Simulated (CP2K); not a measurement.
# BSiPNH7 (SMILES BP[SiH2]N): PM3

Aim: the vertical singlet–triplet gap of BSiPNH7 at PM3, from 2 runs. 

The results are computed with CP2K 2026.2.

2 further runs of the same task are left out: 2 set aside as unsound or not needed.

### 1 The system as given

The species is BSiPNH7 (11 atoms), meant as a singlet with charge 0. SMILES: `BP[SiH2]N`. The shape is that of a GFN2-xTB optimisation. This is one conformer, not always the lowest.

Bond lengths: B1–P2 1.822 Å, P2–Si3 2.233 Å, Si3–N4 1.714 Å, B1–H5 1.170 Å, B1–H6 1.171 Å, P2–H7 1.379 Å, Si3–H8 1.476 Å, Si3–H9 1.464 Å, N4–H10 1.005 Å, N4–H11 1.007 Å. Some angles: B1–P2–Si3 106.0°, P2–Si3–N4 103.3°, B1–P2–H7 103.5°, Si3–P2–H7 101.6°, P2–B1–H5 121.0°, P2–B1–H6 118.2°, P2–Si3–H8 112.2°, P2–Si3–H9 108.5°, N4–Si3–H8 114.3°, N4–Si3–H9 108.9°.

### 2 The energy at PM3

File molecule.pdb:

```
HETATM    1 B    MOL A   1      -0.397   2.313   0.498  1.00  0.00           B
HETATM    2 P    MOL A   1       0.697   0.860   0.613  1.00  0.00           P
HETATM    3 Si   MOL A   1      -0.484  -0.862  -0.177  1.00  0.00          SI
HETATM    4 N    MOL A   1       0.634  -2.160  -0.133  1.00  0.00           N
HETATM    5 H    MOL A   1      -0.018   3.316   0.031  1.00  0.00           H
HETATM    6 H    MOL A   1      -1.446   2.257   1.015  1.00  0.00           H
HETATM    7 H    MOL A   1       1.608   1.061  -0.403  1.00  0.00           H
HETATM    8 H    MOL A   1      -1.044  -0.587  -1.515  1.00  0.00           H
HETATM    9 H    MOL A   1      -1.574  -1.144   0.758  1.00  0.00           H
HETATM   10 H    MOL A   1       0.397  -3.063  -0.504  1.00  0.00           H
HETATM   11 H    MOL A   1       1.625  -1.990  -0.181  1.00  0.00           H
END
```

File job.inp:

```
&GLOBAL
   PROJECT_NAME job
   RUN_TYPE ENERGY
   PRINT_LEVEL MEDIUM
&END

&FORCE_EVAL
   METHOD QS
   &DFT
      &QS
         METHOD PM3
         EPS_DEFAULT 1.0E-10
         &SE
            &COULOMB
               CUTOFF [angstrom] 50
               RC_RANGE [angstrom] 0
            &END
            &EXCHANGE
               CUTOFF [angstrom] 50
               RC_RANGE [angstrom] 0
            &END
         &END
      &END
      &POISSON
         PERIODIC NONE
         POISSON_SOLVER ANALYTIC
      &END
      ! self-consistent field
      &SCF
         SCF_GUESS ATOMIC
         EPS_SCF 1.0E-06
         MAX_SCF 50
         &OT
            MINIMIZER CG
            PRECONDITIONER FULL_ALL
         &END
         &OUTER_SCF
            EPS_SCF 1.0E-06
            MAX_SCF 10
         &END
      &END
      &PRINT
         &MOMENTS
            PERIODIC F
            REFERENCE COM
            MAX_MOMENT 1
         &END
         &MO_CUBES
            NLUMO 5
            NHOMO -1
            WRITE_CUBE F
         &END
         &HIRSHFELD OFF
         &END
      &END
   &END
   &SUBSYS
      &CELL
         ABC 13.2 16.4 12.5
         PERIODIC NONE
      &END
      &TOPOLOGY
         COORD_FILE_NAME molecule.pdb
         COORD_FILE_FORMAT PDB
         CONN_FILE_FORMAT OFF
         &CENTER_COORDINATES
         &END
      &END
   &END
&END
```

Run with:

```bash
$ OMP_NUM_THREADS=1 cp2k.psmp -i job.inp > job.out 2>&1
```

Standard output:

```text
CP2K| version string:                                       CP2K version 2026.2
 CP2K| Input file name                                                   job.inp

 GLOBAL| Basis set file name                                           BASIS_SET
 GLOBAL| Potential file name                                           POTENTIAL
 GLOBAL| Coordinate file name                                       molecule.pdb
 GLOBAL| Method name                                                        CP2K
 GLOBAL| Project name                                                        job
 GLOBAL| Run type                                                         ENERGY
 GLOBAL| FFT library                                                       FFTW3
 GLOBAL| Diagonalization library                                       ScaLAPACK
 GLOBAL| Global print level                                               MEDIUM
 GLOBAL| Total number of message passing processes                             1
 GLOBAL| Number of threads for this process                                    1
 GLOBAL| CPU model name                                                  UNKNOWN

 CELL| Volume [angstrom^3]:                                          2706.000000
 CELL| Vector a [angstrom]:      13.200     0.000     0.000   |a| =    13.200000
 CELL| Vector b [angstrom]:       0.000    16.400     0.000   |b| =    16.400000
 CELL| Vector c [angstrom]:       0.000     0.000    12.500   |c| =    12.500000
 CELL| Angle (b,c), alpha [degree]:                                    90.000000
 CELL| Angle (a,c), beta  [degree]:                                    90.000000
 CELL| Angle (a,b), gamma [degree]:                                    90.000000
 CELL| Numerically orthorhombic:                                             YES
 CELL| Periodicity                                                          NONE

                                   2008 - 2015

 SEMIEMPIRICAL|                             Coulomb Integral cutoff/taper values
 SEMIEMPIRICAL| Cutoff [a.u.]                                             94.486
 SEMIEMPIRICAL| Taper  [a.u.]                                             94.486
 SEMIEMPIRICAL| Range  [a.u.]                                              0.000

 SEMIEMPIRICAL|                            Exchange Integral cutoff/taper values
 SEMIEMPIRICAL| Cutoff [a.u.]                                             94.486
 SEMIEMPIRICAL| Taper  [a.u.]                                             94.486
 SEMIEMPIRICAL| Range  [a.u.]                                              0.000

 ATOMIC KIND INFORMATION

  1. Atomic kind: B                                     Number of atoms:       1

     Orbital Basis Set                                              Boron_STO-6G

       Number of orbital shell sets:                                           2
       Number of orbital shells:                                               2
       Number of primitive Cartesian functions:                               12
       Number of Cartesian basis functions:                                    4
       Number of spherical basis functions:                                    4
       Norm type:                                                              2

     AE Potential information for                                          Boron
       Gaussian exponent of the core charge distribution:               2.974420
       Electronic configuration (s p d ...):                       2   1   0   0

  2. Atomic kind: P                                     Number of atoms:       1

     Orbital Basis Set                                         Phosphorus_STO-6G

       Number of orbital shell sets:                                           2
       Number of orbital shells:                                               2
       Number of primitive Cartesian functions:                               12
       Number of Cartesian basis functions:                                    4
       Number of spherical basis functions:                                    4
       Norm type:                                                              2

     AE Potential information for                                     Phosphorus
       Gaussian exponent of the core charge distribution:               1.779993
       Electronic configuration (s p d ...):                       2   3   0   0

  3. Atomic kind: SI                                    Number of atoms:       1

     Orbital Basis Set                                            Silicon_STO-6G

       Number of orbital shell sets:                                           2
       Number of orbital shells:                                               2
       Number of primitive Cartesian functions:                               12
       Number of Cartesian basis functions:                                    4
       Number of spherical basis functions:                                    4
       Norm type:                                                              2

     AE Potential information for                                        Silicon
       Gaussian exponent of the core charge distribution:               1.623245
       Electronic configuration (s p d ...):                       2   2   0   0

  4. Atomic kind: N                                     Number of atoms:       1

     Orbital Basis Set                                           Nitrogen_STO-6G

       Number of orbital shell sets:                                           2
       Number of orbital shells:                                               2
       Number of primitive Cartesian functions:                               12
       Number of Cartesian basis functions:                                    4
       Number of spherical basis functions:                                    4
       Norm type:                                                              2

     AE Potential information for                                       Nitrogen
       Gaussian exponent of the core charge distribution:               3.555556
       Electronic configuration (s p d ...):                       2   3   0   0

  5. Atomic kind: H                                     Number of atoms:       7

     Orbital Basis Set                                           Hydrogen_STO-6G

       Number of orbital shell sets:                                           1
       Number of orbital shells:                                               1
       Number of primitive Cartesian functions:                                6
       Number of Cartesian basis functions:                                    1
       Number of spherical basis functions:                                    1
       Norm type:                                                              2

     AE Potential information for                                       Hydrogen
       Gaussian exponent of the core charge distribution:              12.500000
       Electronic configuration (s p d ...):                       1   0   0   0

 MOLECULE KIND INFORMATION

 All atoms are their own molecule, skipping detailed information

 TOTAL NUMBERS AND MAXIMUM NUMBERS

  Total number of            - Atomic kinds:                                   5
                             - Atoms:                                         11
                             - Shell sets:                                    15
                             - Shells:                                        15
                             - Primitive Cartesian functions:                 90
                             - Cartesian basis functions:                     23
                             - Spherical basis functions:                     23

  Maximum angular momentum of the orbital basis functions:                     1

 MODULE QUICKSTEP: ATOMIC COORDINATES IN ANGSTROM

   Atom Kind Element         X             Y             Z       Z(eff)     Mass
      1    1 B     5      6.177500     10.386500      6.998000   3.0000  10.8110
      2    2 P    15      7.271500      8.933500      7.113000   5.0000  30.9738
      3    3 SI   14      6.090500      7.211500      6.323000   4.0000  28.0855
[... 7 lines of this table left out ...]
     11    5 H     1      8.199500      6.083500      6.319000   1.0000   1.0079

 SCF PARAMETERS         Density guess:                                    ATOMIC
                        --------------------------------------------------------
                        max_scf:                                              50
                        max_scf_history:                                       0
                        max_diis:                                              4
                        --------------------------------------------------------
                        eps_scf:                                        1.00E-06
                        eps_scf_history:                                0.00E+00
                        eps_diis:                                       0.00E+00
                        eps_eigval:                                     1.00E-05
                        --------------------------------------------------------
                        level_shift [a.u.]:                             0.000000
                        --------------------------------------------------------
                        Outer loop SCF in use
                        No variables optimised in outer loop
                        eps_scf                                         1.00E-06
                        max_scf                                               10
                        No outer loop optimization
                        step_size                                       5.00E-01

 PW_GRID| Information for grid number                                          1
 PW_GRID| Cutoff [a.u.]                                                      1.0
 PW_GRID| spherical cutoff:                                                   NO
 PW_GRID|   Bounds   1             -6       5                Points:          12
 PW_GRID|   Bounds   2             -7       7                Points:          15
 PW_GRID|   Bounds   3             -6       5                Points:          12
 PW_GRID| Volume element (a.u.^3)   8.454         Volume (a.u.^3)     18260.9934
 PW_GRID| Grid span                                                    FULLSPACE

 POISSON| Solver                                                        ANALYTIC
 POISSON| Periodicity                                                       NONE

 Extrapolation method: initial_guess

 Number of electrons:                                                         24
 Number of occupied orbitals:                                                 12
 Number of molecular orbitals:                                                12

 Number of orbital functions:                                                 23
 Number of independent orbital functions:                                     23

 SCF WAVEFUNCTION OPTIMIZATION

  ----------------------------------- OT ---------------------------------------
  Minimizer      : CG                  : conjugate gradient
  Preconditioner : FULL_ALL            : diagonalization, state selective
  Precond_solver : DEFAULT
  Line search    : 2PNT                : 2 energies, one gradient
  stepsize       :    0.15000000                  energy_gap     :    0.08000000
  eps_taylor     :   0.10000E-15                  max_taylor     :             4
  ----------------------------------- OT ---------------------------------------

  Step     Update method      Time    Convergence         Total energy    Change
  ------------------------------------------------------------------------------
     1 OT CG       0.15E+00    0.0     0.29431853       -15.0211299402 -1.50E+01
     - OT LS       0.17E+00    0.0                      -17.0524287977
     2 OT CG       0.17E+00    0.0     0.38052754       -16.9172660825 -1.90E+00
[... 95 lines of this table left out ...]
    50 OT CG       0.11E+00    0.0     0.00008210       -19.1567520211 -1.52E-07

  Leaving inner SCF loop after reaching    50 steps.

  Core-core repulsion energy [eV]:                           1181.04897677475537
  Core Hamiltonian energy [eV]:                              -755.73319930383946
  Two-electron integral energy [eV]:                        -1893.19502032613627
  Electronic energy [eV]:                                   -1702.33070946690759

  Total energy [eV]:                                         -521.28173269215233

  Atomic reference energy [eV]:                               521.56165001422085
  Heat of formation [kcal/mol]:                                 6.45504730596931

  outer SCF iter =    1 RMS gradient =   0.82E-04 energy =        -19.1567520211

  ----------------------------------- OT ---------------------------------------
  Minimizer      : CG                  : conjugate gradient
  Preconditioner : FULL_ALL            : diagonalization, state selective
  Precond_solver : DEFAULT
  Line search    : 2PNT                : 2 energies, one gradient
  stepsize       :    0.15000000                  energy_gap     :    0.08000000
  eps_taylor     :   0.10000E-15                  max_taylor     :             4
  ----------------------------------- OT ---------------------------------------

  Step     Update method      Time    Convergence         Total energy    Change
  ------------------------------------------------------------------------------
     1 OT CG       0.15E+00    0.0     0.00006291       -19.1567521444 -1.23E-07
     - OT LS       0.41E+00    0.0                      -19.1567522782
     2 OT CG       0.41E+00    0.0     0.00001809       -19.1567523675 -2.23E-07
[... 5 lines of this table left out ...]
     5 OT CG       0.43E+00    0.0     0.00000064       -19.1567523991 -3.88E-10

  *** SCF run converged in     5 steps ***

  Core-core repulsion energy [eV]:                           1181.04897677475537
  Core Hamiltonian energy [eV]:                              -755.72796473293704
  Two-electron integral energy [eV]:                        -1893.20551003476453
  Electronic energy [eV]:                                   -1702.33071975031930

  Total energy [eV]:                                         -521.28174297556404

  Atomic reference energy [eV]:                               521.56165001422085
  Heat of formation [kcal/mol]:                                 6.45481016484345

  outer SCF iter =    2 RMS gradient =   0.64E-06 energy =        -19.1567523991
  outer SCF loop converged in   2 iterations or  108 steps

 POPULATION ANALYSIS

  # Atom   Element   Kind        Atomic population                    Net charge
       1      B         1                 2.703998                      0.296002
       2      P         2                 5.169457                     -0.169457
       3      SI        3                 3.456875                      0.543125
[... 7 lines of this table left out ...]
      11      H         5                 0.946349                      0.053651
 # Total charge                          24.000000                      0.000000

 SE_DIPOLE| Dipole type                                             non-periodic
 SE_DIPOLE| Moment [a.u.]           0.23605082       0.15761120       0.93041560
 SE_DIPOLE| Moment [Debye]          0.59998129       0.40060766       2.36488033
 SE_DIPOLE| Derivative [a.u.]       0.00000000       0.00000000       0.00000000

 *** WARNING in qs_scf_post_se.F:140 :: Printing of MO cube files not ***
 *** implemented for Semi-Empirical method.                           ***

 ENERGY| Total FORCE_EVAL ( QS ) energy [hartree]            -19.156752399050323

 MEMORY| Estimated peak process memory [MiB]                                 138

 -------------------------------------------------------------------------------
 ----                             MULTIGRID INFO                            ----
 -------------------------------------------------------------------------------
 total grid count     :          2970              cutoff [a.u.]            1.00

 -------------------------------------------------------------------------------
 -                                                                             -
 -                                T I M I N G                                  -
 -                                                                             -
 -------------------------------------------------------------------------------
 SUBROUTINE                       CALLS  ASD         SELF TIME        TOTAL TIME
                                MAXIMUM       AVERAGE  MAXIMUM  AVERAGE  MAXIMUM
 CP2K                                 1  1.0    0.003    0.003    0.761    0.761
 qs_energies                          1  2.0    0.000    0.000    0.749    0.749
 scf_env_do_scf                       1  3.0    0.000    0.000    0.746    0.746
 scf_env_do_scf_inner_loop          108  4.0    0.006    0.006    0.733    0.733
 qs_scf_new_mos                     108  5.0    0.001    0.001    0.649    0.649
 qs_scf_loop_do_ot                  108  6.0    0.001    0.001    0.648    0.648
 ot_scf_mini                        108  7.0    0.001    0.001    0.602    0.602
 dbcsr_multiply_generic            1498 10.0    0.034    0.034    0.548    0.548
 ot_mini                            108  8.0    0.000    0.000    0.307    0.307
 qs_ot_get_derivative                55  9.0    0.000    0.000    0.250    0.250
 make_m2s                          2996 11.0    0.017    0.017    0.226    0.226
 qs_ot_get_p                        110  8.0    0.000    0.000    0.215    0.215
 qs_ot_get_derivative_diag           49 10.0    0.001    0.001    0.181    0.181
 multiply_cannon                   1498 11.0    0.085    0.085    0.148    0.148
 make_images                       2996 12.0    0.042    0.042    0.122    0.122
 -------------------------------------------------------------------------------

 -------------------------------------------------------------------------------
```

Run time: 1.1 s. Hardware: 1 thread of Arm Neoverse N1, shared host; peak memory 0.14 GiB.

(Part 1 of 2 ends here.)
